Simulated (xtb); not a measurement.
# GFN2-xTB (GBSA acetone, surface grid normal) run of BGeSiH6F (SMILES F[B]([SiH3])[GeH3])

Wanted: a structure relaxation of BGeSiH6F. 

The results are computed with xtb 6.7.1.

2 further runs of the same task are left out: 2 set aside as unsound or not needed.

**1. The system as given**

The species is BGeSiH6F (10 atoms), meant as a singlet with charge 0. SMILES: `F[B]([SiH3])[GeH3]`. The shape was relaxed beforehand at GFN2-xTB. The run starts from this shape.

Bond lengths: F1–B2 1.323 Å, B2–Si3 1.984 Å, B2–Ge4 2.036 Å, Si3–H5 1.469 Å, Si3–H6 1.469 Å, Si3–H7 1.469 Å, Ge4–H8 1.497 Å, Ge4–H9 1.497 Å, Ge4–H10 1.497 Å. Some angles: F1–B2–Si3 118.1°, F1–B2–Ge4 115.0°, Si3–B2–Ge4 126.9°, B2–Si3–H5 111.9°, B2–Si3–H6 112.6°, B2–Si3–H7 111.8°, B2–Ge4–H8 116.5°, B2–Ge4–H9 114.3°, B2–Ge4–H10 114.2°, H5–Si3–H6 106.7°.

**2. A geometry optimisation at GFN2-xTB (GBSA acetone, surface grid normal)**

input.inp reads:

```
$gbsa
   gbsagrid=normal
$end
```

struc.xyz reads:

```xyz
10
BFGeH6Si
F     -1.048141    -0.967124    -1.505496
B     -0.374520    -0.320728    -0.568333
Si     0.316042     1.489493    -0.994990
Ge    -0.163156    -1.327662     1.188726
H      1.233419     1.468379    -2.142411
H      1.052489     2.091657     0.124043
H     -0.767137     2.420970    -1.338181
H     -0.773650    -2.692681     1.254285
H     -0.733420    -0.617861     2.376838
H      1.258074    -1.544453     1.605509
```

Command:

```bash
$ xtb struc.xyz --gbsa acetone --opt --gfn2 -I input.inp -P 1 > out.txt
```

Output:

```text
* xtb version 6.7.1
[...]
      * Solvation model:               GBSA
        Solvent                        acetone
[...]
        Solvent mass                       5.8080E+01 g/mol
[...]
          :  # basis functions                  34          :
[...]
          :  # electrons                        24          :
[...]
          :  Hamiltonian                  GFN2-xTB          :
[...]
          :  net charge                          0          :
          :  unpaired electrons                  0          :
[...]
   *** convergence criteria satisfied after 14 iterations ***
[...]
   *** GEOMETRY OPTIMIZATION CONVERGED AFTER 4 ITERATIONS ***
[...]
   *** convergence criteria satisfied after 3 iterations ***
[...]
         ::                     SUMMARY                     ::
         :::::::::::::::::::::::::::::::::::::::::::::::::::::
         :: total energy             -12.691269716602 Eh    ::
         :: total w/o Gsasa/hb       -12.685948087767 Eh    ::
         :: gradient norm              0.000442993144 Eh/a0 ::
         :: HOMO-LUMO gap              2.450485041664 eV    ::
         ::.................................................::
         :: SCC energy               -12.762801932384 Eh    ::
         :: -> isotropic ES            0.035463666494 Eh    ::
         :: -> anisotropic ES          0.003941156503 Eh    ::
         :: -> anisotropic XC          0.000781722495 Eh    ::
         :: -> dispersion             -0.005346248327 Eh    ::
         :: -> Gsolv                  -0.005606246304 Eh    ::
         ::    -> Gelec               -0.000284617470 Eh    ::
         ::    -> Gsasa               -0.008035158105 Eh    ::
         ::    -> Ghb                 -0.001302021735 Eh    ::
         ::    -> Gshift               0.004015551005 Eh    ::
[...]
        12        2.0000           -0.3849711             -10.4756 (HOMO)
        13                         -0.2949174              -8.0251 (LUMO)
[...]
     #   Z          covCN         q      C6AA      α(0)
     1   9 F        0.727    -0.258    11.865     4.068
     2   5 B        2.600     0.285    17.705     7.142
     3  14 Si       3.682     0.395    99.899    19.148
     4  32 Ge       3.768     0.021   171.440    23.502
     5   1 H        0.916    -0.112     6.004     3.832
     6   1 H        0.916    -0.117     6.200     3.894
     7   1 H        0.916    -0.112     5.998     3.831
     8   1 H        0.938    -0.033     3.700     3.007
     9   1 H        0.939    -0.034     3.714     3.013
    10   1 H        0.939    -0.034     3.725     3.017
[...]
molecular dipole:
                 x           y           z       tot (Debye)
 q only:        0.226       0.384       0.111
   full:       -0.005       0.188      -0.242       0.779
molecular quadrupole (traceless):
[...]
          | TOTAL ENERGY              -12.691269716602 Eh   |
          | GRADIENT NORM               0.000442993144 Eh/α |
          | HOMO-LUMO GAP               2.450485041664 eV   |
           -------------------------------------------------
[...]
```

Standard error:

```text
normal termination of xtb
```

It also wrote xtbopt.xyz:

```text
10
 energy: -12.691269716602 gnorm: 0.000442993144 xtb: 6.7.1
F           -1.04439385585665       -0.96642988392980       -1.50154394149852
B           -0.36875130599441       -0.31829083957108       -0.56386024733698
Si           0.31879491358926        1.49373632759674       -0.99794128398035
Ge          -0.16315567496262       -1.33011070507757        1.19584639179733
H            1.23120766229971        1.47270880881761       -2.15336393908490
H            1.05983756462999        2.10908213193096        0.11359924423928
H           -0.77016092290082        2.42256796225903       -1.34416303178041
H           -0.77883235019493       -2.69625013382114        1.24815199564063
H           -0.73996321813543       -0.62952977085591        2.38644864793079
H            1.25541718752589       -1.55749389734884        1.61681616407311
```

Wall time 0.14 s (1 thread of Intel Xeon at 2.50GHz (Skylake/Cascade Lake), shared host).

The path in brief:

```
step  energy from the first frame kept (eV)
   0                                 0.0000
   1                                -0.0005
   2                                -0.0006
   3                                -0.0007
```

After the run. Bond lengths: F1–B2 1.325 Å, B2–Si3 1.986 Å, B2–Ge4 2.040 Å, Si3–H5 1.472 Å, Si3–H6 1.471 Å, Si3–H7 1.473 Å, Ge4–H8 1.499 Å, Ge4–H9 1.497 Å, Ge4–H10 1.497 Å. Some angles: F1–B2–Si3 117.9°, F1–B2–Ge4 114.8°, Si3–B2–Ge4 127.3°, B2–Si3–H5 111.9°, B2–Si3–H6 113.0°, B2–Si3–H7 111.8°, B2–Ge4–H8 116.1°, B2–Ge4–H9 114.5°, B2–Ge4–H10 114.4°, H5–Si3–H6 106.7°.

**3. Summary of results**

Level: GFN2-xTB (GBSA acetone, surface grid normal).

| quantity | value |
| --- | --- |
| total energy at the end | -12.69127 Eh |
| dipole moment | 0.78 D |
| HOMO energy | -10.48 eV |
| LUMO energy | -8.03 eV |
| HOMO–LUMO gap | 2.45 eV |
| dispersion energy | -14.04 kJ/mol |
| solvent term in the energy | -14.7 kJ/mol |
| mean polarisability (D4 model) | 74.5 bohr³ |

What this shows: At the final geometry: Bond lengths: F1–B2 1.325 Å, B2–Si3 1.986 Å, B2–Ge4 2.040 Å, Si3–H5 1.472 Å, Si3–H6 1.471 Å, Si3–H7 1.473 Å, Ge4–H8 1.499 Å, Ge4–H9 1.497 Å, Ge4–H10 1.497 Å. Some angles: F1–B2–Si3 117.9°, F1–B2–Ge4 114.8°, Si3–B2–Ge4 127.3°, B2–Si3–H5 111.9°, B2–Si3–H6 113.0°, B2–Si3–H7 111.8°, B2–Ge4–H8 116.1°, B2–Ge4–H9 114.5°, B2–Ge4–H10 114.4°, H5–Si3–H6 106.7°. The optimisation took 4 steps and changed the energy by -0.001 eV.
